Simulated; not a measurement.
# MnB2W2: one candidate of a structure search

Aim: relax a trial structure of MnB2W2 and see where it ends.

Program: an electronic-structure code. Level of theory: DFT PBE, scalar-relativistic, plane waves, PAW. These are calculated values, not measurements.

## 1. Starting point

Symmetry: P6/mmm, No. 191, hexagonal system. Conventional cell: a = 4.104 Å, b = 4.104 Å, c = 4.628 Å, α = 90.00°, β = 90.00°, γ = 120.00°. Mn (site symmetry 6/mmm) has 6 W at 2.37 Å as nearest neighbours. Around B (site symmetry -6m2) lie 2 W at 2.31 Å and 3 B at 2.37 Å. W (site symmetry -6m2) is surrounded by 2 B at 2.31 Å and 3 W at 2.37 Å and 3 Mn at 2.37 Å.

As a file:

```cif
data_structure
_symmetry_space_group_name_H-M 'P6/mmm'
_symmetry_Int_Tables_number 191
_cell_length_a 4.1039
_cell_length_b 4.1039
_cell_length_c 4.6279
_cell_angle_alpha 90.000
_cell_angle_beta 90.000
_cell_angle_gamma 120.000
_cell_volume 67.50
loop_
_atom_site_label
_atom_site_type_symbol
_atom_site_symmetry_multiplicity
_atom_site_Wyckoff_symbol
_atom_site_fract_x
_atom_site_fract_y
_atom_site_fract_z
_atom_site_occupancy
Mn1 Mn 1 a 0.00000 0.00000 0.00000 1
B1 B 2 d 0.33333 0.66667 0.50000 1
W1 W 2 c 0.33333 0.66667 0.00000 1
```

A structure generator made this guess: random cell by space group and Wyckoff sites (P6/mmm, No. 191). Lengths come from tabulated atomic sizes and are only a guess.

## 2. The guess as it stands, on a coarse mesh

input.yaml reads:

```yaml
crystal:
  lattice:
    - [4.10385082, 0.0, 0.0]
    - [-2.05192541, 3.55403906, 0.0]
    - [0.0, 0.0, 4.62791184]
  atoms:
    - { symbol: Mn, position: [0.0, 0.0, 0.0], spin: 4.0 }
    - { symbol: B, position: [0.33333333, 0.66666667, 0.5] }
    - { symbol: B, position: [0.66666667, 0.33333333, 0.5] }
    - { symbol: W, position: [0.33333333, 0.66666667, 0.0] }
    - { symbol: W, position: [0.66666667, 0.33333333, 0.0] }
basis:
  ecutwfc: 420
kpoints:
  mp_grid: { grid: [6, 6, 4] }
hamiltonian:
  xc: pbe
scf:
  occupations: { method: gaussian, width: 0.1 }
  lower_state_search: "off"
output:
  forces: true
  stress: true
  eigenvalues: true
  populations: true
magnetization:
  spin_polarized: true
```

The run is started by

```console
$ dft run input.yaml --threads 1 --pin off --max-ram 2560MiB --backend cpu --events-out ev --progress --plain --runs-dir out
```

Log, cut to the lines that bear on the results:

```text
[...]
SCF converged after 16 iterations
Magnetization: 1.6535 μB (25.3268 up, 23.6732 down)
Absolute magnetization: 1.9952 μB (∫|ρ↑−ρ↓|, with the PAW one-centre terms)
Spin contamination: 0.1743 ħ² per cell (⟨S²⟩ above its minimum at these occupations)
Per-site moments (μB) at R_I (Å): [(1.608792087338263, 0.9773607419759699), (-0.020420017207454105, 0.9545068170000001), (-0.020420017207454216, 0.9545068170000001), (-0.03791708182734682, 0.9545068170000001), (-0.03791708182734703, 0.9545068170000001)]
Free energy (F): -24970.104815 eV
[...]
E sigma→0 (E₀):  -24970.093815 eV
Entropy (-TS):   -0.022000 eV (-4.400 meV/atom)
Fermi energy:    15.293421 eV
[...]
--- Forces (eV/Å), atoms counted from 1 ---
  atom   1  Mn     0.00000000    -0.00000000     0.00000000
  atom   2  B      0.00000000     0.00000000     0.00000000
  atom   3  B     -0.00000000    -0.00000000     0.00000000
  atom   4  W      0.00000000     0.00000000     0.00000000
  atom   5  W      0.00000000    -0.00000000     0.00000000
[...]
--- Stress (GPa, compression-positive) ---
       59.067901       0.000000       0.000000
        0.000000      59.067901       0.000000
        0.000000       0.000000     -15.475545
  P = ⅓ Tr σ = 34.2201 GPa (342.201 kbar)
--- Band table (eV; the first three rows and the last of 42) ---
[...]
--- Löwdin populations: 5 sites ---
  site symbol       q [e]    m [muB]
     0     Mn     14.5676     1.8179
     1      B      3.3885    -0.0398
     2      B      3.3885    -0.0398
     3      W     13.7319    -0.0451
     4      W     13.7319    -0.0451
  spilling = 0.003914 (of n_electrons = 49.000000)
```

Run time: 4.3 s. Hardware: 1 thread of Intel Xeon 6975P-C (Granite Rapids), shared host; peak memory 0.46 GiB.

By site:

```
atom  moment in the atom's sphere (μB)  Löwdin electrons
 Mn1                              1.61             14.57
  B2                             -0.02              3.39
  B3                             -0.02              3.39
  W4                             -0.04             13.73
  W5                             -0.04             13.73
```

The Löwdin counts miss 0.19 of the 49 electrons, which the atomic orbitals do not span, so they are no charges.

From the probe: pressure 34.2 GPa, largest force 0.00 eV/Å, gap on this mesh none (metal). A cheap, loose relaxation comes first.

## 3. A loose first relaxation

input.yaml, as its differences from that of step 2:

```diff
@@ -27 +27,6 @@
   spin_polarized: true
+relax:
+  adjacent_minimum: "off"
+  f_tol: 0.04
+  max_steps: 70
+  cell: { stress_tol: 0.4 }
```

The run is started by

```console
$ dft run input.yaml --threads 1 --pin off --max-ram 2560MiB --backend cpu --events-out ev --progress --plain --runs-dir out
```

Log:

```text
Warning: RAYON_NUM_THREADS=1 ignored (pool sized by the plan → 1); use --threads N
Engine: dft, x86_64-unknown-linux-gnu
Pseudopotentials: kind: paw
Pseudopotential: Mn, paw, valence charge 15, recommended cutoff 420 eV (normal), Mn.paw
Pseudopotential: B, paw, valence charge 3, recommended cutoff 420 eV (normal), B.paw
Pseudopotential: W, paw, valence charge 14, recommended cutoff 420 eV (normal), W.paw
Functional definition: PBE
  parameter kappa = 0.804
  parameter beta = 0.06672455060314922
  exchange = pbe_x(kappa = kappa, mu = beta*pi^2/3)
  correlation = pbe_c(beta = beta)
Crystal: 5 atoms, lattice volume = 67.499 Å³
Basis set: ecut = 420 eV, 1299 PW (Γ), exchange–correlation on 60×60×64 points (8 copies of the dense FFT grid, shifted against one another)
Bands: 32, of which v1, the nominal top of the filled ones, is band 25 counted from 1 (24 counted from 0)
Symmetry: 24 space group operations
Space group: P6/mmm (ITA 191), of the structure as read, at distance tolerance 4.1e-5 Å
Magnetic group: BNS 191.233 (UNI 1463), of the structure as read, at distance tolerance 4.1e-5 Å
k-points: 21 of 144
Non-local potential: Mn, projectors of the file, l = 0: 3, l = 1: 2, l = 2: 3, l = 3: 1
Non-local potential: B, projectors of the file, l = 0: 2, l = 1: 2, l = 2: 1
Non-local potential: W, projectors of the file, l = 0: 3, l = 1: 2, l = 2: 2, l = 3: 1
PAW form: soft (Blöchl's): semilocal exchange-correlation on the pseudo side does not see the compensation charge
PAW one-centre angular grid: Mn, 590 points (default); XC on 64 Gauss nodes
PAW one-centre angular grid: B, 110 points (default); XC on 64 Gauss nodes
PAW one-centre angular grid: W, 590 points (default); XC on 64 Gauss nodes
Initial density: superposition of atomic densities (chi_scale 0.1, normalization cell, long waves kept (reshape's long-wave potential 0.00 eV rms))
Starting moments: Σ|m| = 4 μB on 1 of 5 sites
Initial wavefunctions: pseudopotential atomic-orbital guess
Functional: x = pbe(κ = 0.804, μ = 0.2195149727645171), c = pbe(β = 0.06672455060314922)
SCF iter   1: F=—  HF=-24974.179399 eV  |F-HF|=—  |Δ(HF+E_count)|=         —  Δρ=1.96e-1 (↑4.19e-2 ↓1.96e-1)  dr2=4.94e1  dr2_m=4.57e0  M=1.723 μB ∫|m|=1.966 μB  β_m=0.30  ethr=3.10e-3  ⟨swp⟩=5.7  Hψ=5199  notcnv=0
preconditioner: auto → Kerker (q_TF=auto, 2.586 Å⁻¹)  [metal: Δε(μ)=0.028 eV  Ē_g=6.077 eV  σ=0.100 eV  W_gap=0.16  n_scr=20 (ndim 8)  ℏωp=22.6 eV  f_vac=0.000  D(μ)=4.28/eV (n_scr^D=52)]
spin=Collinear: Kerker preconditioning applied to the charge; magnetization (m = ρ↑ − ρ↓) channel mixes plain (no charge-response kernel on spin).
SCF iter   2: F=—  HF=-24971.611444 eV  |F-HF|=—  |Δ(HF+E_count)|=    2.57e0  Δρ=1.36e-1 (↑1.36e-1 ↓3.51e-2)  dr2=1.37e1  dr2_m=2.46e0  M=2.297 μB ∫|m|=2.933 μB  β_m=0.30  ethr=3.10e-3  ⟨swp⟩=3.9  Hψ=3384  notcnv=0  defer=59
SCF iter   3: F=—  HF=-24970.284139 eV  |F-HF|=—  |Δ(HF+E_count)|=    1.33e0  Δρ=5.45e-2 (↑5.04e-2 ↓5.45e-2)  dr2=2.89e0  dr2_m=1.40e0  M=2.553 μB ∫|m|=2.988 μB  β_m=0.30  ethr=3.10e-3  ⟨swp⟩=3.1  Hψ=2931  notcnv=0  defer=59
SCF iter   4: F=—  HF=-24969.884827 eV  |F-HF|=—  |Δ(HF+E_count)|=   3.99e-1  Δρ=4.07e-2 (↑3.47e-2 ↓4.07e-2)  dr2=8.08e-1  dr2_m=7.78e-1  M=2.644 μB ∫|m|=3.212 μB  β_m=0.30  ethr=3.10e-3  ⟨swp⟩=3.0  Hψ=2807  notcnv=0  defer=60
SCF iter   5: F=—  HF=-24969.817600 eV  |F-HF|=—  |Δ(HF+E_count)|=   6.72e-2  Δρ=3.48e-2 (↑3.48e-2 ↓3.23e-2)  dr2=1.29e-1  dr2_m=6.80e-1  M=2.480 μB ∫|m|=3.059 μB  β_m=0.30  ethr=1.65e-3  ⟨swp⟩=2.1  Hψ=2133  notcnv=0  defer=72
Mixer restart at iter 5: flushing history
spin-set hold released at iteration 5 (the charge has settled, or the pull on large starting moments outlasts its swing): the magnetisation degrees of freedom join the quasi-Newton model from the next iteration; the mixer history was flushed
SCF iter   6: F=—  HF=-24969.885883 eV  |F-HF|=—  |Δ(HF+E_count)|=   6.83e-2  Δρ=2.95e-2 (↑2.88e-2 ↓2.95e-2)  dr2=7.21e-2  dr2_m=5.16e-1  M=2.345 μB ∫|m|=2.939 μB  β_m=0.43  ethr=2.63e-4  ⟨swp⟩=1.7  Hψ=1500  notcnv=0  defer=71
SCF iter   7: F=—  HF=-24970.098864 eV  |F-HF|=—  |Δ(HF+E_count)|=   2.13e-1  Δρ=3.12e-2 (↑3.12e-2 ↓4.20e-3)  dr2=7.27e-1  dr2_m=1.46e-1  M=1.905 μB ∫|m|=2.565 μB  β_m=0.50  ethr=1.47e-4  ⟨swp⟩=2.4  Hψ=2148  notcnv=0  defer=71
SCF iter   8: F=—  HF=-24970.111315 eV  |F-HF|=—  |Δ(HF+E_count)|=   1.25e-2  Δρ=1.10e-2 (↑6.98e-3 ↓1.10e-2)  dr2=2.56e-1  dr2_m=1.04e-2  M=1.621 μB ∫|m|=2.142 μB  β_m=0.48  ethr=1.47e-4  ⟨swp⟩=2.8  Hψ=2817  notcnv=0  defer=72
SCF iter   9: F=—  HF=-24970.102280 eV  |F-HF|=—  |Δ(HF+E_count)|=   9.03e-3  Δρ=4.13e-3 (↑3.10e-3 ↓4.13e-3)  dr2=3.19e-2  dr2_m=3.09e-3  M=1.630 μB ∫|m|=2.083 μB  β_m=0.68  ethr=1.47e-4  ⟨swp⟩=2.0  Hψ=1757  notcnv=0  defer=71
SCF iter  10: F=—  HF=-24970.103983 eV  |F-HF|=—  |Δ(HF+E_count)|=   1.70e-3  Δρ=1.06e-3 (↑1.06e-3 ↓7.07e-4)  dr2=2.34e-4  dr2_m=4.36e-4  M=1.659 μB ∫|m|=2.050 μB  β_m=0.84  ethr=6.51e-5  ⟨swp⟩=1.8  Hψ=1385  notcnv=0  defer=71
SCF iter  11: F=—  HF=-24970.104724 eV  |F-HF|=—  |Δ(HF+E_count)|=   7.41e-4  Δρ=6.78e-4 (↑6.78e-4 ↓2.84e-4)  dr2=3.56e-4  dr2_m=9.67e-5  M=1.661 μB ∫|m|=2.020 μB  β_m=0.83  ethr=4.77e-7  ⟨swp⟩=2.0  Hψ=2206  notcnv=0  defer=71
SCF iter  12: F=—  HF=-24970.104813 eV  |F-HF|=—  |Δ(HF+E_count)|=   8.92e-5  Δρ=3.02e-4 (↑6.09e-5 ↓3.02e-4)  dr2=8.69e-5  dr2_m=1.09e-5  M=1.656 μB ∫|m|=2.000 μB  β_m=0.91  ethr=4.77e-7  ⟨swp⟩=2.1  Hψ=1985  notcnv=0  defer=71
SCF iter  13: F=—  HF=-24970.104815 eV  |F-HF|=—  |Δ(HF+E_count)|=   2.48e-6  Δρ=1.14e-4 (↑5.49e-5 ↓1.14e-4)  dr2=2.15e-5  dr2_m=8.38e-7  M=1.653 μB ∫|m|=1.993 μB  β_m=0.84  ethr=1.77e-7  ⟨swp⟩=1.8  Hψ=1537  notcnv=0  defer=71
SCF iter  14: F=—  HF=-24970.104815 eV  |F-HF|=—  |Δ(HF+E_count)|=   6.45e-9  Δρ=8.79e-5 (↑4.74e-5 ↓8.79e-5)  dr2=1.43e-5  dr2_m=3.13e-7  M=1.653 μB ∫|m|=1.993 μB  β_m=0.92  ethr=4.39e-8  ⟨swp⟩=1.2  Hψ=1288  notcnv=0  defer=71
SCF iter  15: F=—  HF=-24970.104815 eV  |F-HF|=—  |Δ(HF+E_count)|=   5.88e-7  Δρ=1.15e-5 (↑1.15e-5 ↓9.86e-6)  dr2=2.05e-7  dr2_m=2.93e-8  M=1.653 μB ∫|m|=1.993 μB  β_m=0.92  ethr=2.91e-8  ⟨swp⟩=1.8  Hψ=1352  notcnv=0  defer=71
iter 16 did not close the SCF: its close was put off until two iterations running show no level that it waits for move by more than its bar (scf_convergence_deferred on its scf_iter line)
SCF iter  16: F=-24970.104815 eV  HF=-24970.104815 eV  |F-HF|=2.25e-9  |Δ(HF+E_count)|=   5.06e-8  Δρ=3.09e-6 (↑1.92e-6 ↓3.09e-6)  dr2=2.53e-8  dr2_m=9.04e-10  M=1.654 μB ∫|m|=1.993 μB  β_m=0.96  ethr=2.04e-10  ⟨swp⟩=10.0  Hψ=5692  notcnv=0
iter 17 did not close the SCF: its close was put off until two iterations running show no level that it waits for move by more than its bar (scf_convergence_deferred on its scf_iter line)
SCF iter  17: F=-24970.104815 eV  HF=-24970.104815 eV  |F-HF|=1.09e-11  |Δ(HF+E_count)|=   1.01e-8  Δρ=1.11e-6 (↑4.24e-7 ↓1.11e-6)  dr2=1.81e-9  dr2_m=2.18e-10  M=1.654 μB ∫|m|=1.993 μB  β_m=0.97  ethr=5.16e-11  ⟨swp⟩=2.0  Hψ=3874  notcnv=0
SCF iter  18: F=-24970.104815 eV  HF=-24970.104815 eV  |F-HF|=1.11e-9  |Δ(HF+E_count)|=   1.04e-9  Δρ=7.70e-7 (↑5.13e-7 ↓7.70e-7)  dr2=1.28e-9  dr2_m=1.52e-11  M=1.654 μB ∫|m|=1.993 μB  ethr=3.68e-12  ⟨swp⟩=1.0  Hψ=3293  notcnv=0
SCF 1 converged in 18 iterations: F = -24970.104815 eV  dr2 = 1.28e-9
relax step   1: F+E_penalty+E_count = -24970.10481473 eV  Δ(F+E_penalty+E_count) = +0.000e0 eV  max|allowed force component| = 2.220e-16 eV/Å  Δτ_max = 0.0000 Å  P = +34.220 GPa  Ω = 67.499 Å³  (18 SCF iters, dr2 threshold 1.00e-7 eV, accepted)
[... from here on, the SCF cycles and remarks between the steps are left out ...]
relax step   2: F+E_penalty+E_count = -24971.93407309 eV  Δ(F+E_penalty+E_count) = -1.829e0 eV  max|allowed force component| = 3.701e-17 eV/Å  Δτ_max = 0.0000 Å  P = +13.943 GPa  Ω = 72.853 Å³  energy of the carried Pulay correction = -3.419e-3 eV  (12 SCF iters, dr2 threshold 5.00e-7 eV, accepted)
relax step   3: F+E_penalty+E_count = -24972.59979365 eV  Δ(F+E_penalty+E_count) = -6.657e-1 eV  max|allowed force component| = 1.480e-16 eV/Å  Δτ_max = 0.0000 Å  P = +9.447 GPa  Ω = 74.918 Å³  energy of the carried Pulay correction = -4.694e-3 eV  (13 SCF iters, dr2 threshold 5.00e-7 eV, accepted)
relax step   4: F+E_penalty+E_count = -24972.72270191 eV  Δ(F+E_penalty+E_count) = -1.229e-1 eV  max|allowed force component| = 7.401e-17 eV/Å  Δτ_max = 0.0000 Å  P = +0.887 GPa  Ω = 78.941 Å³  energy of the carried Pulay correction = -7.012e-3 eV  (9 SCF iters, dr2 threshold 5.00e-7 eV, accepted)
relax step   5: F+E_penalty+E_count = -24972.72576374 eV  Δ(F+E_penalty+E_count) = -3.062e-3 eV  max|allowed force component| = 6.106e-17 eV/Å  Δτ_max = 0.0000 Å  P = +0.041 GPa  Ω = 79.450 Å³  energy of the carried Pulay correction = -7.298e-3 eV  (7 SCF iters, dr2 threshold 5.00e-7 eV, accepted)
relax step   6: F+E_penalty+E_count = -24972.74436039 eV  Δ(F+E_penalty+E_count) = -1.860e-2 eV  max|allowed force component| = 1.517e-16 eV/Å  Δτ_max = 0.0000 Å  P = +0.327 GPa  Ω = 79.450 Å³  stress off target by 4.49e-1 GPa  SCF on the basis re-selected at this cell (its energy is not comparable with the rows above)  (8 SCF iters)
relax step   7: F+E_penalty+E_count = -24972.74453317 eV  Δ(F+E_penalty+E_count) = -1.728e-4 eV  max|allowed force component| = 7.401e-17 eV/Å  Δτ_max = 0.0000 Å  P = +0.026 GPa  Ω = 79.634 Å³  energy of the carried Pulay correction = -8.986e-5 eV  (5 SCF iters, dr2 threshold 5.00e-7 eV, accepted)
relax step   8: F+E_penalty+E_count = -24972.74461116 eV  Δ(F+E_penalty+E_count) = -7.799e-5 eV  max|allowed force component| = 1.443e-16 eV/Å  Δτ_max = 0.0000 Å  P = +0.026 GPa  Ω = 79.634 Å³  stress off target by 2.75e-2 GPa  SCF on the basis re-selected at this cell (its energy is not comparable with the rows above)  (6 SCF iters)
basis re-selected at this cell: Δ(F+E_penalty+E_count) = -7.799e-5 eV, ΔP = -0.000 GPa vs the last step (what re-selecting the basis moved, of the pressure what is left beyond the Pulay correction that the steps carried, after the strain that the cell walked since its last selection, with what the two solves' SCF thresholds leave and, on support functions, any second-order correction that the steps lacked; it is no measure of the basis error at this ecutwfc). This SCF's stress stands 2.75e-2 GPa from its target on what of the cell is left free (relax.cell.stress_tol is 4.00e-1 GPa) and its largest allowed force component is 1.44e-16 eV/Å (relax.f_tol is 4.00e-2 eV/Å): within both
SCF converged after 6 iterations
Magnetization: 2.8526 μB (25.9263 up, 23.0737 down)
Absolute magnetization: 3.7205 μB (∫|ρ↑−ρ↓|, with the PAW one-centre terms)
Spin contamination: 0.4867 ħ² per cell (⟨S²⟩ above its minimum at these occupations)
Per-site moments (μB) at R_I (Å): [(3.059406159512393, 1.0885701480734584), (-0.013754328050866842, 0.9077648315424999), (-0.013754328050866875, 0.9077648315424999), (-0.0976723100109847, 0.9077648315424999), (-0.09767231001098484, 0.9077648315424999)]
Free energy (F): -24972.744611 eV
Harris-Foulkes:  -24972.744611 eV  (|F-HF|=3.38e-10)
Internal energy: -24972.718565 eV  (E = F + TS)
E sigma→0 (E₀):  -24972.731588 eV
Entropy (-TS):   -0.026046 eV (-5.209 meV/atom)
Fermi energy:    12.319046 eV
--- Per-component energies (eV) ---
  E_band       = -664.919017
  E_kinetic    = 1278.920691
  E_local      = -4993.279207  (includes V_loc(G=0)·N_el)
  E_nonlocal   = 277.314317
  E_hartree    = 2008.052374
  E_xc         = -702.852439
  E_vxc        = -687.512150  (∫ρ·V_xc dr)
  E_paw        = -18584.047505  (= ΣΔE_a)
  E_vpaw       = -556.466146  (= ΣTr[D̂ρ^β])
  E_aug_tail   = -0.000132  (compensation charges beyond the density's cutoff)
  E_ewald      = -4256.826664
  E_smearing   = -0.026046  (= −TS)
  E_closure    = 0.000000  (closes the sum)
  Σ components = -24972.744611   (vs F -24972.744611, Δ=0.00e0)
--- Forces (eV/Å), atoms counted from 1 ---
  atom   1  Mn     0.00000000     0.00000000     0.00000000
  atom   2  B     -0.00000000     0.00000000     0.00000000
  atom   3  B      0.00000000    -0.00000000     0.00000000
  atom   4  W     -0.00000000     0.00000000     0.00000000
  atom   5  W     -0.00000000    -0.00000000     0.00000000
  max |Σ_I F_I| component: 6.48e-17 eV/Å
--- Stress (GPa, compression-positive) ---
        0.027474      -0.000000       0.000000
       -0.000000       0.027474       0.000000
        0.000000       0.000000       0.021601
  P = ⅓ Tr σ = 0.0255 GPa (0.255 kbar)
--- Band table (eV; the first three rows and the last of 42) ---
  k-point 0 ↑: bands = ["-68.3445", "-61.1450", "-61.0052", "-37.3999", "-36.9425", "-36.9425", "-25.7518", "-25.7518", "-25.5703", "-25.3623", "-24.9350", "-24.9350", "2.8878", "6.9113", "7.6979", "9.9733", "9.9733", "10.0073", "10.0073", "10.6029", "10.6236", "10.6236", "10.9929", "11.1110", "11.1110", "11.3098", "11.3098", "13.2261", "13.2261", "14.6118", "14.6118", "14.8079"]
[... 3 lines left out ...]
--- Relaxed structure (6 steps of the walk, 6 accepted, 2 SCFs on fresh bases) ---
  F+E_penalty+E_count = -24972.74461116 eV   max|allowed force component| = 1.443e-16 eV/Å   (the final SCF, on the basis selected at the relaxed cell)
  cell:  # Å, volume = 79.6336 Å³
    - [4.570809221978196, 0.0, 0.0]
    - [-2.285404610989098, 3.958436902085303, 0.0]
    - [0.0, 0.0, 4.401284031721211]
  atoms:
    - { symbol: Mn, position: [-8.877009597410529e-35, -9.697732832358088e-35, 0.0] }
    - { symbol: B, position: [0.33333333333333337, 0.6666666666666667, 0.5] }
    - { symbol: B, position: [0.6666666666666667, 0.33333333333333337, 0.5] }
    - { symbol: W, position: [0.33333333333333337, 0.6666666666666667, 0.0] }
    - { symbol: W, position: [0.6666666666666667, 0.33333333333333337, 0.0] }
--- Löwdin populations: 5 sites ---
  site symbol       q [e]    m [muB]
     0     Mn     14.3546     3.2931
     1      B      3.4398    -0.0252
     2      B      3.4398    -0.0252
     3      W     13.7571    -0.1949
     4      W     13.7571    -0.1949
  spilling = 0.005134 (of n_electrons = 49.000000)
```

Wall time 26 s (1 thread of Intel Xeon 6975P-C (Granite Rapids), shared host); peak memory 0.49 GiB.

Relaxation path:

```
step  E - E(step 1) (eV/cell)  largest force component (eV/Å)  pressure (GPa)  volume (Å³)
   1                   0.0000                          0.0000           34.22        67.50
   2                  -1.8293                          0.0000           13.94        72.85
   3                  -2.4950                          0.0000            9.45        74.92
   4                  -2.6179                          0.0000            0.89        78.94
   5                  -2.6209                          0.0000            0.04        79.45
   6                  -2.6395                          0.0000            0.33        79.45
   7                  -2.6397                          0.0000            0.03        79.63
   8                  -2.6398                          0.0000            0.03        79.63
```

Step 1 is the start. Steps 6, 8 each repeat the geometry before them on a plane-wave basis chosen anew, so the energy can jump there without any move.

|  | before | after | change |
| --- | --- | --- | --- |
| a (Å) | 4.104 | 4.571 | +11.4 % |
| b (Å) | 4.104 | 4.571 | +11.4 % |
| c (Å) | 4.628 | 4.401 | -4.9 % |
| volume (Å³/atom) | 13.50 | 15.93 | +18.0 % |
| shortest distance (Å) | 2.314 | 2.201 | -4.9 % |
| space group (0.01 Å) | P6/mmm | P6/mmm | same |

The run keeps the 24 symmetry operations of the start, so it could not have lowered the symmetry.

Site by site:

```
atom  moment in the atom's sphere (μB)  Löwdin electrons
 Mn1                              3.06             14.35
  B2                             -0.01              3.44
  B3                             -0.01              3.44
  W4                             -0.10             13.76
  W5                             -0.10             13.76
```

The Löwdin counts miss 0.25 of the 49 electrons, which the atomic orbitals do not span, so they are no charges.

(Part 1 of 2 ends here.)
